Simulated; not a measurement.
# Sc2BN: what a guessed cell relaxes into

The task: take a trial cell of Sc2BN to zero force and stress.

Method: DFT PBE, scalar-relativistic, plane waves, PAW.

1 further run of the same task is left out (it didn't finish).

## Step 1: The structure to begin with

The structure is tetragonal, space group P4/nmm (No. 129). Conventional cell: a = 5.019 Å, b = 5.019 Å, c = 4.996 Å, α = 90.00°, β = 90.00°, γ = 90.00°. Sc (site symmetry -4m2) has 2 Sc at 2.50 Å and 4 N at 2.52 Å in its first shell of neighbours. Sc (site symmetry -4m2) has 2 Sc at 2.50 Å and 4 B at 2.52 Å in its first shell of neighbours. Around B (site symmetry 4mm) lie 2 N at 2.49 to 2.51 Å and 4 Sc at 2.52 Å. N (site symmetry 4mm) is surrounded by 2 B at 2.49 to 2.51 Å and 4 Sc at 2.52 Å.

As a file:

```cif
data_structure
_symmetry_space_group_name_H-M 'P4/nmm:1'
_symmetry_Int_Tables_number 129
_cell_length_a 5.0190
_cell_length_b 5.0190
_cell_length_c 4.9957
_cell_angle_alpha 90.000
_cell_angle_beta 90.000
_cell_angle_gamma 90.000
_cell_volume 125.84
loop_
_atom_site_label
_atom_site_type_symbol
_atom_site_symmetry_multiplicity
_atom_site_Wyckoff_symbol
_atom_site_fract_x
_atom_site_fract_y
_atom_site_fract_z
_atom_site_occupancy
Sc1 Sc 2 a 0.00000 0.00000 0.00000 1
Sc2 Sc 2 b 0.00000 0.00000 0.50000 1
B1 B 2 c 0.50000 0.00000 0.55027 1
N1 N 2 c 0.50000 0.00000 0.04818 1
```

The cell is invented: random cell by space group and Wyckoff sites (P4/nmm, No. 129). Lengths come from tabulated atomic sizes and are only a guess.

## Step 2: The guess as it stands, on a coarse mesh

Contents of input.yaml:

```yaml
crystal:
  lattice:
    - [5.01895459, 0.0, 0.0]
    - [0.0, 5.01895459, 0.0]
    - [0.0, 0.0, 4.99565169]
  atoms:
    - { symbol: Sc, position: [0.0, 0.0, 0.0] }
    - { symbol: Sc, position: [0.5, 0.5, 0.0] }
    - { symbol: Sc, position: [0.0, 0.0, 0.5] }
    - { symbol: Sc, position: [0.5, 0.5, 0.5] }
    - { symbol: B, position: [0.5, 0.0, 0.55026727] }
    - { symbol: B, position: [0.0, 0.5, 0.44973273] }
    - { symbol: "N", position: [0.5, 0.0, 0.04817984] }
    - { symbol: "N", position: [0.0, 0.5, 0.95182016] }
basis:
  ecutwfc: 420
kpoints:
  mp_grid: { grid: [4, 4, 4] }
hamiltonian:
  xc: pbe
scf:
  occupations: { method: gaussian, width: 0.1 }
  lower_state_search: "off"
output:
  forces: true
  stress: true
  eigenvalues: true
```

Started as:

```
> dft run input.yaml --threads 1 --pin off --max-ram 2560MiB --backend cpu --events-out ev --progress --plain --runs-dir out
```

Standard output (excerpt; [...] marks lines left out):

```text
Warning: RAYON_NUM_THREADS=1 ignored (pool sized by the plan → 1); use --threads N
[...]
Pseudopotentials: kind: paw
Pseudopotential: Sc, paw, valence charge 11, recommended cutoff 420 eV (normal), Sc.paw
Pseudopotential: B, paw, valence charge 3, recommended cutoff 420 eV (normal), B.paw
Pseudopotential: N, paw, valence charge 5, recommended cutoff 420 eV (normal), N.paw
Functional definition: PBE
[...]
Crystal: 8 atoms, lattice volume = 125.840 Å³
Basis set: ecut = 420 eV, 2517 PW (Γ), exchange–correlation on 72×72×72 points (8 copies of the dense FFT grid, shifted against one another)
Bands: 38, of which v1, the nominal top of the filled ones, is band 30 counted from 1 (29 counted from 0)
Symmetry: 16 space group operations
[...]
Entropy (-TS):   -0.076080 eV (-9.510 meV/atom)
Fermi energy:    8.756544 eV
[...]
--- Forces (eV/Å), atoms counted from 1 ---
  atom   1  Sc     0.00000000     0.00000000    -0.00000000
  atom   2  Sc     0.00000000     0.00000000     0.00000000
  atom   3  Sc     0.00000000     0.00000000     0.00000000
  atom   4  Sc     0.00000000     0.00000000    -0.00000000
  atom   5  B      0.00000000     0.00000000     0.94336586
  atom   6  B      0.00000000     0.00000000    -0.94336586
  atom   7  N      0.00000000     0.00000000     0.44911108
  atom   8  N      0.00000000     0.00000000    -0.44911108
[...]
--- Stress (GPa, compression-positive) ---
      -26.244884       0.000000       0.000000
        0.000000     -26.244884       0.000000
        0.000000       0.000000      21.848637
  P = ⅓ Tr σ = -10.2137 GPa (-102.137 kbar)
--- Band table (eV; the first three rows and the last of 18) ---
[...]
```

Run time: 9.3 s. Hardware: 1 thread of Intel Xeon at 2.50GHz (Skylake/Cascade Lake), shared host; peak memory 0.42 GiB.

From the probe: pressure -10.2 GPa, largest force 0.94 eV/Å, gap on this mesh none (metal). A cheap, loose relaxation comes first.

## Step 3: Spin check on a coarse mesh

Changes to input.yaml since step 2:

```diff
@@ -12,4 +12,4 @@
     - { symbol: B, position: [0.0, 0.5, 0.44973273] }
-    - { symbol: "N", position: [0.5, 0.0, 0.04817984] }
-    - { symbol: "N", position: [0.0, 0.5, 0.95182016] }
+    - { symbol: "N", position: [0.5, 0.0, 0.04817984], spin: 1.0 }
+    - { symbol: "N", position: [0.0, 0.5, 0.95182016], spin: 1.0 }
 basis:
@@ -27 +27,4 @@
   eigenvalues: true
+  populations: true
+magnetization:
+  spin_polarized: true
```

Started as:

```
> dft run input.yaml --threads 1 --pin off --max-ram 2560MiB --backend cpu --events-out ev --progress --plain --runs-dir out
```

Standard output (excerpt; [...] marks lines left out):

```text
[...]
SCF converged after 20 iterations
Magnetization: 2.0194 μB (31.0097 up, 28.9903 down)
Absolute magnetization: 2.0234 μB (∫|ρ↑−ρ↓|, with the PAW one-centre terms)
Spin contamination: 0.0045 ħ² per cell (⟨S²⟩ above its minimum at these occupations)
[...]
Free energy (F): -9616.901037 eV
[...]
E sigma→0 (E₀):  -9616.884572 eV
Entropy (-TS):   -0.032928 eV (-4.116 meV/atom)
Fermi energy:    8.806653 eV
[...]
  P = ⅓ Tr σ = -10.1339 GPa (-101.339 kbar)
--- Band table (eV; the first three rows and the last of 36) ---
[...]
--- Löwdin populations: 8 sites ---
  site symbol       q [e]    m [muB]
     0     Sc     10.1953     0.3092
     1     Sc     10.1953     0.3092
     2     Sc     10.3532     0.4106
     3     Sc     10.3532     0.4106
     4      B      3.6293     0.1703
     5      B      3.6293     0.1703
     6      N      5.7185     0.1124
     7      N      5.7185     0.1124
  spilling = 0.003454 (of n_electrons = 60.000000)
```

It took 40 s on 1 thread of Intel Xeon at 2.50GHz (Skylake/Cascade Lake), shared host; peak memory 0.49 GiB.

By site:

```tsv
atom	moment in the atom's sphere (μB)	Löwdin electrons
Sc1	0.21	10.20
Sc2	0.21	10.20
Sc3	0.27	10.35
Sc4	0.27	10.35
B5	0.12	3.63
B6	0.12	3.63
N7	0.10	5.72
N8	0.10	5.72
```

The Löwdin counts miss 0.21 of the 60 electrons, which the atomic orbitals do not span, so they are no charges.

The same cell is solved with trial moments on N. The largest site moment that stays is 0.27 μB and the cell's total 2.02 μB. 

(Part 1 of 3 ends here.)
